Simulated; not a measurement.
# BiB: lattice vibrations and screening, part 3 of 4

This session takes BiB and sets out to relax the cell, relax to small forces and stress, get the zone-centre modes and read the electric field gradients at the nuclei.

DFT PBE, scalar-relativistic, plane waves, PAW. The steps go on from the part before. The cell was made up by rule, so the compound may not exist in this form.

### Step 5. Relaxing to 0.001 eV/Å, with the smearing for a metal

The response runs start from a cell at rest, found with their own mesh and filling of the bands.

input.yaml reads:

```yaml
crystal:
  lattice:
    - [0.0, 4.510743557, 3.3615818342]
    - [1.9444719093, 0.0, 3.3615818342]
    - [1.9444719093, 4.510743557, 0.0]
  atoms:
    - { symbol: B, position: [0.0001578387, 0.0001578387, 0.9998421613] }
    - { symbol: Bi, position: [0.6665421513, 0.6665421513, 0.3334578487] }
basis:
  ecutwfc: 420
kpoints:
  mp_grid: { grid: [14, 14, 14] }
hamiltonian:
  xc: pbe
scf:
  occupations: { method: fermi_dirac, width: 0.15 }
output:
  forces: true
  stress: true
  eigenvalues: true
relax:
  adjacent_minimum: "off"
  f_tol: 0.001
  max_steps: 60
  cell: { stress_tol: 0.01 }
```

The log of the run:

```text
Warning: RAYON_NUM_THREADS=1 ignored (pool sized by the plan → 1); use --threads N
Engine: dft, x86_64-unknown-linux-gnu
Pseudopotentials: kind: paw
Pseudopotential: B, paw, valence charge 3, recommended cutoff 420 eV (normal), B.paw
Pseudopotential: Bi, paw, valence charge 15, recommended cutoff 420 eV (normal), Bi.paw
Functional definition: PBE
  parameter kappa = 0.804
  parameter beta = 0.06672455060314922
  exchange = pbe_x(kappa = kappa, mu = beta*pi^2/3)
  correlation = pbe_c(beta = beta)
Crystal: 2 atoms, lattice volume = 58.969 Å³
Basis set: ecut = 420 eV, 1163 PW (Γ), exchange–correlation on 80×54×72 points (8 copies of the dense FFT grid, shifted against one another)
Bands: 13, of which v1, the nominal top of the filled ones, is band 9 counted from 1 (8 counted from 0)
Symmetry: 4 space group operations
Space group: Fmm2 (ITA 42), of the structure as read, at distance tolerance 3.9e-5 Å
k-points: 428 of 2744 (time reversal used)
Non-local potential: B, projectors of the file, l = 0: 2, l = 1: 2, l = 2: 1
Non-local potential: Bi, projectors of the file, l = 0: 2, l = 1: 2, l = 2: 2, l = 3: 2
PAW form: soft (Blöchl's): semilocal exchange-correlation on the pseudo side does not see the compensation charge
PAW one-centre angular grid: B, 110 points (default); XC on 64 Gauss nodes
PAW one-centre angular grid: Bi, 590 points (default); XC on 64 Gauss nodes
Initial density: superposition of atomic densities (neutral atoms: chi_scale 0, normalization atom), corrected by the library's trained network
Initial wavefunctions: pseudopotential atomic-orbital guess
Functional: x = pbe(κ = 0.804, μ = 0.2195149727645171), c = pbe(β = 0.06672455060314922)
SCF iter   1: F=—  HF=-12549.978423 eV  |F-HF|=—  |Δ(HF+E_count)|=         —  Δρ=3.51e-3  dr2=1.16e-2  ethr=1.77e-3  ⟨swp⟩=5.6  Hψ=32872  notcnv=0
preconditioner: auto → Kerker (q_TF=auto, 2.239 Å⁻¹)  [metal: Δε(μ)=0.007 eV  Ē_g=9.597 eV  σ=0.150 eV  W_gap=0.01  n_scr=12 (ndim 8)  ℏωp=13.7 eV  f_vac=0.120  D(μ)=0.17/eV (n_scr^D=0)]
SCF iter   2: F=—  HF=-12549.977262 eV  |F-HF|=—  |Δ(HF+E_count)|=   1.16e-3  Δρ=2.06e-3  dr2=4.66e-3  ethr=6.46e-5  ⟨swp⟩=1.2  Hψ=9221  notcnv=0
SCF iter   3: F=—  HF=-12549.977026 eV  |F-HF|=—  |Δ(HF+E_count)|=   2.36e-4  Δρ=7.41e-4  dr2=9.54e-4  ethr=2.59e-5  ⟨swp⟩=2.4  Hψ=6885  notcnv=0
SCF iter   4: F=—  HF=-12549.976994 eV  |F-HF|=—  |Δ(HF+E_count)|=   3.24e-5  Δρ=3.13e-4  dr2=1.53e-4  ethr=5.30e-6  ⟨swp⟩=2.0  Hψ=6807  notcnv=0
SCF iter   5: F=—  HF=-12549.977065 eV  |F-HF|=—  |Δ(HF+E_count)|=   7.16e-5  Δρ=1.18e-4  dr2=1.65e-5  ethr=8.47e-7  ⟨swp⟩=2.1  Hψ=7114  notcnv=0
SCF iter   6: F=—  HF=-12549.977093 eV  |F-HF|=—  |Δ(HF+E_count)|=   2.77e-5  Δρ=3.44e-5  dr2=1.16e-6  ethr=9.19e-8  ⟨swp⟩=2.0  Hψ=7323  notcnv=0
SCF iter   7: F=-12549.977096 eV  HF=-12549.977096 eV  |F-HF|=1.25e-7  |Δ(HF+E_count)|=   2.77e-6  Δρ=8.15e-6  dr2=7.01e-8  ethr=5.56e-10  ⟨swp⟩=5.0  Hψ=29786  notcnv=0
SCF 1 converged in 7 iterations: F = -12549.977096 eV  dr2 = 7.01e-8
relax step   1: F+E_penalty+E_count = -12549.97709592 eV  Δ(F+E_penalty+E_count) = +0.000e0 eV  max|allowed force component| = 1.326e-2 eV/Å  Δτ_max = 0.0000 Å  P = +0.004 GPa  Ω = 58.969 Å³  (7 SCF iters, dr2 threshold 1.00e-7 eV, accepted)
Crystal: 2 atoms, lattice volume = 58.922 Å³
Initial density: handed on by an earlier stage of this run
Initial wavefunctions: those handed on with the density
iter 1 solved again at ethr=1.24e-8 eV; its pass at ethr=3.10e-3 eV (dr2=2.23e-6 eV) is discarded
SCF iter   1: F=—  HF=-12549.977137 eV  |F-HF|=—  |Δ(HF+E_count)|=         —  Δρ=4.86e-5  dr2=1.24e-6  ethr=1.24e-8  ⟨swp⟩=3.0  Hψ=42682  notcnv=0
preconditioner: auto → Kerker (q_TF=auto, 2.239 Å⁻¹)  [metal: Δε(μ)=0.090 eV  Ē_g=9.614 eV  σ=0.150 eV  W_gap=0.15  n_scr=12 (ndim 8)  ℏωp=13.7 eV  f_vac=0.105  D(μ)=0.18/eV (n_scr^D=0)]
SCF iter   2: F=—  HF=-12549.977138 eV  |F-HF|=—  |Δ(HF+E_count)|=   1.01e-6  Δρ=2.81e-5  dr2=4.29e-7  ethr=6.91e-9  ⟨swp⟩=1.0  Hψ=5564  notcnv=0
SCF iter   3: F=—  HF=-12549.977138 eV  |F-HF|=—  |Δ(HF+E_count)|=   7.16e-9  Δρ=3.98e-6  dr2=1.60e-8  ethr=2.38e-9  ⟨swp⟩=2.0  Hψ=6712  notcnv=0
SCF iter   4: F=-12549.977138 eV  HF=-12549.977138 eV  |F-HF|=2.89e-9  |Δ(HF+E_count)|=   6.91e-9  Δρ=1.91e-6  dr2=4.10e-9  ethr=6.26e-11  ⟨swp⟩=5.4  Hψ=22834  notcnv=0
SCF 2 converged in 4 iterations: F = -12549.977138 eV  dr2 = 4.10e-9
relax step   2: F+E_penalty+E_count = -12549.97713796 eV  Δ(F+E_penalty+E_count) = -4.204e-5 eV  max|allowed force component| = 1.471e-3 eV/Å  Δτ_max = 0.0005 Å  P = -0.014 GPa  Ω = 58.922 Å³  energy of the carried Pulay correction = +1.652e-5 eV  (4 SCF iters, dr2 threshold 1.13e-8 eV, accepted)
Crystal: 2 atoms, lattice volume = 58.783 Å³
iter 1 solved again at ethr=9.52e-8 eV; its pass at ethr=3.10e-3 eV (dr2=1.71e-5 eV) is discarded
SCF iter   1: F=—  HF=-12549.977217 eV  |F-HF|=—  |Δ(HF+E_count)|=         —  Δρ=8.55e-5  dr2=6.47e-6  ethr=9.52e-8  ⟨swp⟩=3.0  Hψ=42386  notcnv=0
preconditioner: auto → Kerker (q_TF=auto, 2.240 Å⁻¹)  [metal: Δε(μ)=0.100 eV  Ē_g=9.615 eV  σ=0.150 eV  W_gap=0.16  n_scr=12 (ndim 8)  ℏωp=13.7 eV  f_vac=0.103  D(μ)=0.18/eV (n_scr^D=0)]
SCF iter   2: F=—  HF=-12549.977218 eV  |F-HF|=—  |Δ(HF+E_count)|=   1.25e-6  Δρ=4.16e-5  dr2=1.32e-6  ethr=3.60e-8  ⟨swp⟩=1.1  Hψ=5590  notcnv=0
SCF iter   3: F=—  HF=-12549.977218 eV  |F-HF|=—  |Δ(HF+E_count)|=   2.32e-8  Δρ=1.30e-5  dr2=1.66e-7  ethr=7.32e-9  ⟨swp⟩=2.0  Hψ=6372  notcnv=0
SCF iter   4: F=—  HF=-12549.977218 eV  |F-HF|=—  |Δ(HF+E_count)|=   1.00e-7  Δρ=3.97e-6  dr2=1.94e-8  ethr=9.20e-10  ⟨swp⟩=2.0  Hψ=6805  notcnv=0
SCF iter   5: F=-12549.977218 eV  HF=-12549.977218 eV  |F-HF|=2.03e-9  |Δ(HF+E_count)|=   2.25e-8  Δρ=1.33e-6  dr2=2.49e-9  ethr=2.40e-11  ⟨swp⟩=5.4  Hψ=21636  notcnv=0
SCF 3 converged in 5 iterations: F = -12549.977218 eV  dr2 = 2.49e-9
relax step   3: F+E_penalty+E_count = -12549.97721807 eV  Δ(F+E_penalty+E_count) = -8.011e-5 eV  max|allowed force component| = 9.376e-3 eV/Å  Δτ_max = 0.0001 Å  P = -0.024 GPa  Ω = 58.783 Å³  energy of the carried Pulay correction = +6.585e-5 eV  (5 SCF iters, dr2 threshold 4.31e-9 eV, accepted)
Crystal: 2 atoms, lattice volume = 58.440 Å³
Basis set: ecut = 420 eV, 1151 PW (Γ), exchange–correlation on 80×54×72 points (8 copies of the dense FFT grid, shifted against one another)
iter 1 solved again at ethr=4.79e-7 eV; its pass at ethr=3.10e-3 eV (dr2=8.62e-5 eV) is discarded
SCF iter   1: F=—  HF=-12549.977383 eV  |F-HF|=—  |Δ(HF+E_count)|=         —  Δρ=2.25e-4  dr2=5.46e-5  ethr=4.79e-7  ⟨swp⟩=3.1  Hψ=42926  notcnv=0
preconditioner: auto → Kerker (q_TF=auto, 2.242 Å⁻¹)  [metal: Δε(μ)=0.115 eV  Ē_g=9.619 eV  σ=0.150 eV  W_gap=0.18  n_scr=12 (ndim 8)  ℏωp=13.7 eV  f_vac=0.097  D(μ)=0.18/eV (n_scr^D=0)]
SCF iter   2: F=—  HF=-12549.977376 eV  |F-HF|=—  |Δ(HF+E_count)|=   7.32e-6  Δρ=9.55e-5  dr2=8.87e-6  ethr=3.03e-7  ⟨swp⟩=1.5  Hψ=5806  notcnv=0
SCF iter   3: F=—  HF=-12549.977376 eV  |F-HF|=—  |Δ(HF+E_count)|=   7.25e-7  Δρ=3.67e-5  dr2=1.49e-6  ethr=4.93e-8  ⟨swp⟩=1.5  Hψ=5827  notcnv=0
SCF iter   4: F=—  HF=-12549.977384 eV  |F-HF|=—  |Δ(HF+E_count)|=   7.28e-6  Δρ=1.20e-5  dr2=1.98e-7  ethr=8.25e-9  ⟨swp⟩=2.0  Hψ=6847  notcnv=0
SCF iter   5: F=—  HF=-12549.977384 eV  |F-HF|=—  |Δ(HF+E_count)|=   1.43e-7  Δρ=4.74e-6  dr2=2.83e-8  ethr=1.10e-9  ⟨swp⟩=2.2  Hψ=7900  notcnv=0
SCF iter   6: F=-12549.977384 eV  HF=-12549.977384 eV  |F-HF|=2.46e-9  |Δ(HF+E_count)|=   3.37e-8  Δρ=1.72e-6  dr2=3.22e-9  ethr=3.95e-11  ⟨swp⟩=6.4  Hψ=25948  notcnv=0
SCF 4 converged in 6 iterations: F = -12549.977384 eV  dr2 = 3.22e-9
relax step   4: F+E_penalty+E_count = -12549.97738392 eV  Δ(F+E_penalty+E_count) = -1.659e-4 eV  max|allowed force component| = 1.545e-2 eV/Å  Δτ_max = 0.0002 Å  P = -0.024 GPa  Ω = 58.440 Å³  energy of the carried Pulay correction = +1.883e-4 eV  (6 SCF iters, dr2 threshold 7.10e-9 eV, accepted)
Crystal: 2 atoms, lattice volume = 58.261 Å³
iter 1 solved again at ethr=2.05e-7 eV; its pass at ethr=3.10e-3 eV (dr2=3.69e-5 eV) is discarded
SCF iter   1: F=—  HF=-12549.977465 eV  |F-HF|=—  |Δ(HF+E_count)|=         —  Δρ=1.39e-4  dr2=2.19e-5  ethr=2.05e-7  ⟨swp⟩=3.0  Hψ=42154  notcnv=0
preconditioner: auto → Kerker (q_TF=auto, 2.243 Å⁻¹)  [metal: Δε(μ)=0.115 eV  Ē_g=9.623 eV  σ=0.150 eV  W_gap=0.19  n_scr=12 (ndim 8)  ℏωp=13.8 eV  f_vac=0.095  D(μ)=0.18/eV (n_scr^D=0)]
SCF iter   2: F=—  HF=-12549.977462 eV  |F-HF|=—  |Δ(HF+E_count)|=   2.89e-6  Δρ=5.47e-5  dr2=3.27e-6  ethr=1.22e-7  ⟨swp⟩=1.6  Hψ=5806  notcnv=0
SCF iter   3: F=—  HF=-12549.977462 eV  |F-HF|=—  |Δ(HF+E_count)|=   2.14e-7  Δρ=2.12e-5  dr2=5.25e-7  ethr=1.81e-8  ⟨swp⟩=1.8  Hψ=5944  notcnv=0
SCF iter   4: F=—  HF=-12549.977462 eV  |F-HF|=—  |Δ(HF+E_count)|=   1.92e-7  Δρ=6.64e-6  dr2=6.58e-8  ethr=2.92e-9  ⟨swp⟩=2.0  Hψ=6859  notcnv=0
SCF iter   5: F=-12549.977462 eV  HF=-12549.977462 eV  |F-HF|=8.86e-9  |Δ(HF+E_count)|=   4.80e-8  Δρ=2.64e-6  dr2=8.77e-9  ethr=8.28e-11  ⟨swp⟩=6.1  Hψ=26178  notcnv=0
SCF 5 converged in 5 iterations: F = -12549.977462 eV  dr2 = 8.77e-9
relax step   5: F+E_penalty+E_count = -12549.97746202 eV  Δ(F+E_penalty+E_count) = -7.810e-5 eV  max|allowed force component| = 6.053e-3 eV/Å  Δτ_max = 0.0004 Å  P = -0.011 GPa  Ω = 58.261 Å³  energy of the carried Pulay correction = +2.524e-4 eV  (5 SCF iters, dr2 threshold 1.49e-8 eV, accepted)
Crystal: 2 atoms, lattice volume = 58.233 Å³
iter 1 solved again at ethr=9.79e-9 eV; its pass at ethr=3.10e-3 eV (dr2=1.76e-6 eV) is discarded
SCF iter   1: F=—  HF=-12549.977474 eV  |F-HF|=—  |Δ(HF+E_count)|=         —  Δρ=4.09e-5  dr2=1.76e-6  ethr=9.79e-9  ⟨swp⟩=3.0  Hψ=42999  notcnv=0
preconditioner: auto → Kerker (q_TF=auto, 2.243 Å⁻¹)  [metal: Δε(μ)=0.111 eV  Ē_g=9.624 eV  σ=0.150 eV  W_gap=0.18  n_scr=12 (ndim 8)  ℏωp=13.8 eV  f_vac=0.095  D(μ)=0.18/eV (n_scr^D=0)]
SCF iter   2: F=—  HF=-12549.977475 eV  |F-HF|=—  |Δ(HF+E_count)|=   4.64e-7  Δρ=1.76e-5  dr2=3.10e-7  ethr=9.79e-9  ⟨swp⟩=1.6  Hψ=5805  notcnv=0
SCF iter   3: F=—  HF=-12549.977475 eV  |F-HF|=—  |Δ(HF+E_count)|=   5.87e-8  Δρ=6.02e-6  dr2=5.02e-8  ethr=1.72e-9  ⟨swp⟩=1.8  Hψ=5998  notcnv=0
SCF iter   4: F=—  HF=-12549.977475 eV  |F-HF|=—  |Δ(HF+E_count)|=   4.96e-9  Δρ=2.24e-6  dr2=8.91e-9  ethr=2.79e-10  ⟨swp⟩=2.0  Hψ=6838  notcnv=0
SCF iter   5: F=-12549.977475 eV  HF=-12549.977475 eV  |F-HF|=5.18e-10  |Δ(HF+E_count)|=   4.85e-9  Δρ=7.66e-7  dr2=7.32e-10  ethr=2.76e-11  ⟨swp⟩=5.0  Hψ=20554  notcnv=0
SCF 6 converged in 5 iterations: F = -12549.977475 eV  dr2 = 7.32e-10
relax step   6: F+E_penalty+E_count = -12549.97747461 eV  Δ(F+E_penalty+E_count) = -1.260e-5 eV  max|allowed force component| = 1.306e-3 eV/Å  Δτ_max = 0.0001 Å  P = -0.001 GPa  Ω = 58.233 Å³  energy of the carried Pulay correction = +2.624e-4 eV  (5 SCF iters, dr2 threshold 4.97e-9 eV, accepted)
Crystal: 2 atoms, lattice volume = 58.240 Å³
iter 1 solved again at ethr=2.01e-10 eV; its pass at ethr=3.10e-3 eV (dr2=3.62e-8 eV) is discarded
SCF iter   1: F=—  HF=-12549.977472 eV  |F-HF|=—  |Δ(HF+E_count)|=         —  Δρ=4.40e-6  dr2=9.01e-9  ethr=2.01e-10  ⟨swp⟩=3.0  Hψ=43292  notcnv=0
preconditioner: auto → Kerker (q_TF=auto, 2.243 Å⁻¹)  [metal: Δε(μ)=0.110 eV  Ē_g=9.624 eV  σ=0.150 eV  W_gap=0.18  n_scr=12 (ndim 8)  ℏωp=13.8 eV  f_vac=0.095  D(μ)=0.18/eV (n_scr^D=0)]
SCF iter   2: F=—  HF=-12549.977472 eV  |F-HF|=—  |Δ(HF+E_count)|=   8.37e-7  Δρ=2.54e-6  dr2=3.16e-9  ethr=5.01e-11  ⟨swp⟩=1.0  Hψ=5564  notcnv=0
SCF iter   3: F=—  HF=-12549.977472 eV  |F-HF|=—  |Δ(HF+E_count)|=  8.97e-10  Δρ=4.14e-7  dr2=1.80e-10  ethr=1.76e-11  ⟨swp⟩=2.5  Hψ=6862  notcnv=0
SCF iter   4: F=-12549.977472 eV  HF=-12549.977472 eV  |F-HF|=2.55e-11  |Δ(HF+E_count)|=  1.16e-10  Δρ=1.75e-7  dr2=3.36e-11  ethr=1.00e-12  ⟨swp⟩=5.0  Hψ=20364  notcnv=0
SCF 7 converged in 4 iterations: F = -12549.977472 eV  dr2 = 3.36e-11
relax step   7: F+E_penalty+E_count = -12549.97747234 eV  Δ(F+E_penalty+E_count) = +2.273e-6 eV  max|allowed force component| = 1.141e-5 eV/Å  Δτ_max = 0.0001 Å  P = +0.000 GPa  Ω = 58.240 Å³  energy of the carried Pulay correction = +2.600e-4 eV  (4 SCF iters, dr2 threshold 1.07e-10 eV, accepted)
Initial wavefunctions: pseudopotential atomic-orbital guess (no wavefunctions were taken with the density)
iter 1 solved again at ethr=2.49e-7 eV; its pass at ethr=3.10e-3 eV (dr2=4.48e-5 eV) is discarded
SCF iter   1: F=—  HF=-12549.977239 eV  |F-HF|=—  |Δ(HF+E_count)|=         —  Δρ=1.98e-5  dr2=3.51e-8  ethr=2.49e-7  ⟨swp⟩=3.6  Hψ=50475  notcnv=0
eigensolver tolerance schedule: the retry pair's looser diagonalisation over-reported the residual by 1273.93 of it (diagonalisation noise at 0.11 of the residual, at the tolerance the schedule requests for it); recorded, not acted on — ethr = c·dr2/N_el stays at c = 1.0e-1
SCF iter   2: F=—  HF=-12549.977238 eV  |F-HF|=—  |Δ(HF+E_count)|=   1.81e-7  Δρ=1.04e-5  dr2=8.25e-9  ethr=1.95e-10  ⟨swp⟩=2.6  Hψ=10289  notcnv=0
SCF iter   3: F=—  HF=-12549.977238 eV  |F-HF|=—  |Δ(HF+E_count)|=   9.35e-8  Δρ=1.63e-6  dr2=2.23e-10  ethr=4.58e-11  ⟨swp⟩=2.0  Hψ=7473  notcnv=0
SCF iter   4: F=—  HF=-12549.977238 eV  |F-HF|=—  |Δ(HF+E_count)|=   2.41e-9  Δρ=1.20e-7  dr2=6.61e-12  ethr=1.24e-12  ⟨swp⟩=2.5  Hψ=9070  notcnv=0
SCF iter   5: F=—  HF=-12549.977238 eV  |F-HF|=—  |Δ(HF+E_count)|=  9.09e-12  Δρ=2.89e-8  dr2=8.89e-13  ethr=1.00e-12  ⟨swp⟩=6.6  Hψ=26682  notcnv=0
SCF iter   6: F=-12549.977238 eV  HF=-12549.977238 eV  |F-HF|=1.09e-11  |Δ(HF+E_count)|=  7.28e-12  Δρ=1.17e-8  dr2=1.70e-13  ethr=1.00e-12  ⟨swp⟩=5.1  Hψ=19009  notcnv=0
SCF 8 converged in 6 iterations: F = -12549.977238 eV  dr2 = 1.70e-13
relax step   8: F+E_penalty+E_count = -12549.97723846 eV  Δ(F+E_penalty+E_count) = +2.339e-4 eV  max|allowed force component| = 1.318e-5 eV/Å  Δτ_max = 0.0000 Å  P = -0.003 GPa  Ω = 58.240 Å³  stress off target by 8.21e-3 GPa  SCF on the basis re-selected at this cell (its energy is not comparable with the rows above)  (6 SCF iters)
basis re-selected at this cell: Δ(F+E_penalty+E_count) = +2.339e-4 eV, ΔP = -0.003 GPa vs the last step (what re-selecting the basis moved, of the pressure what is left beyond the Pulay correction that the steps carried, after the strain that the cell walked since its last selection, with what the two solves' SCF thresholds leave and, on support functions, any second-order correction that the steps lacked; it is no measure of the basis error at this ecutwfc). This SCF's stress stands 8.21e-3 GPa from its target on what of the cell is left free (relax.cell.stress_tol is 1.00e-2 GPa) and its largest allowed force component is 1.32e-5 eV/Å (relax.f_tol is 1.00e-3 eV/Å): within both
SCF converged after 6 iterations
Free energy (F): -12549.977238 eV
Harris-Foulkes:  -12549.977238 eV  (|F-HF|=1.09e-11)
Internal energy: -12549.961341 eV  (E = F + TS)
E sigma→0 (E₀):  -12549.969290 eV
Entropy (-TS):   -0.015898 eV (-7.949 meV/atom)
Fermi energy:    6.176369 eV
--- Per-component energies (eV) ---
  E_band       = -166.888871
  E_kinetic    = 346.427592
  E_local      = -1968.716840  (includes V_loc(G=0)·N_el)
  E_nonlocal   = 571.871742
  E_hartree    = 675.944038
  E_xc         = -179.321371
  E_vxc        = -177.326347  (∫ρ·V_xc dr)
  E_paw        = -10743.769156  (= ΣΔE_a)
  E_vpaw       = -291.032640  (= ΣTr[D̂ρ^β])
  E_aug_tail   = -0.000448  (compensation charges beyond the density's cutoff)
  E_ewald      = -1252.396897
  E_smearing   = -0.015898  (= −TS)
  E_closure    = 0.000000  (closes the sum)
  Σ components = -12549.977238   (vs F -12549.977238, Δ=0.00e0)
--- Forces (eV/Å), atoms counted from 1 ---
  atom   1  B      0.00000000     0.00000000     0.00001318
  atom   2  Bi     0.00000000     0.00000000    -0.00001317
  max |Σ_I F_I| component: 1.30e-8 eV/Å
--- Stress (GPa, compression-positive) ---
       -0.000044       0.000000       0.000000
        0.000000      -0.008212       0.000000
        0.000000       0.000000      -0.000313
  P = ⅓ Tr σ = -0.0029 GPa (-0.029 kbar)
--- Band table (eV; the first three rows and the last of 428) ---
  k-point 0: bands = ["-17.0266", "-17.0264", "-16.9788", "-16.8639", "-16.8625", "-7.1483", "3.6028", "4.8290", "4.8633", "6.1709", "9.0144", "10.2738", "10.4116"]
  k-point 1: bands = ["-17.0264", "-17.0225", "-16.9762", "-16.8650", "-16.8629", "-7.0914", "3.6391", "4.0894", "4.6958", "6.7757", "9.0978", "10.3354", "10.5609"]
  k-point 2: bands = ["-17.0267", "-17.0113", "-16.9686", "-16.8685", "-16.8639", "-6.9224", "2.8683", "3.7506", "4.3422", "7.4345", "9.3219", "10.3710", "10.6185"]
  k-point 427: bands = ["-17.0344", "-16.9438", "-16.9198", "-16.8888", "-16.8700", "-5.4044", "-1.6114", "2.9351", "5.8331", "7.2885", "7.6622", "11.3825", "12.0836"]
--- Relaxed structure (7 steps of the walk, 7 accepted, 1 SCFs on fresh bases) ---
  F+E_penalty+E_count = -12549.97723846 eV   max|allowed force component| = 1.318e-5 eV/Å   (the final SCF, on the basis selected at the relaxed cell)
  cell:  # Å, volume = 58.2397 Å³
    - [0.0, 4.453189004536839, 3.361310809255767]
    - [1.9454011871444175, 0.0, 3.361310809255767]
    - [1.9454011871444175, 4.453189004536839, 0.0]
  atoms:
    - { symbol: B, position: [0.00010683337677127053, 0.00010683337677149257, 0.9998931666232286] }
    - { symbol: Bi, position: [0.6665931566232285, 0.6665931566232287, 0.3334068433767714] }
```

Run time: 2.3 min. Hardware: 1 thread of an x86-64 CPU, shared host; peak memory 0.76 GiB.

Step by step:

```
step  E - E(step 1) (eV/cell)  largest force component (eV/Å)  pressure (GPa)  volume (Å³)
   1                   0.0000                          0.0133            0.00        58.97
   2                   0.0000                          0.0015           -0.01        58.92
   3                  -0.0001                          0.0094           -0.02        58.78
   4                  -0.0003                          0.0154           -0.02        58.44
   5                  -0.0004                          0.0061           -0.01        58.26
   6                  -0.0004                          0.0013            0.00        58.23
   7                  -0.0004                          0.0000            0.00        58.24
   8                  -0.0001                          0.0000            0.00        58.24
```

Step 1 is the start. Step 8 repeats the geometry before it on a plane-wave basis chosen anew for that cell, so its energy need not be comparable with the rows above.

Lengths and angles in the start's conventional setting:

|  | before | after | change |
| --- | --- | --- | --- |
| a (Å) | 3.889 | 3.891 | 0.0 % |
| b (Å) | 9.021 | 8.906 | -1.3 % |
| c (Å) | 6.723 | 6.723 | 0.0 % |
| volume (Å³/atom) | 29.48 | 29.12 | -1.2 % |
| shortest distance (Å) | 2.243 | 2.242 | 0.0 % |
| space group (0.01 Å) | Fmm2 | Fmm2 | same |

The run keeps the 4 symmetry operations of the start, so it could not have lowered the symmetry.

(Continued in part 4 of 4.)
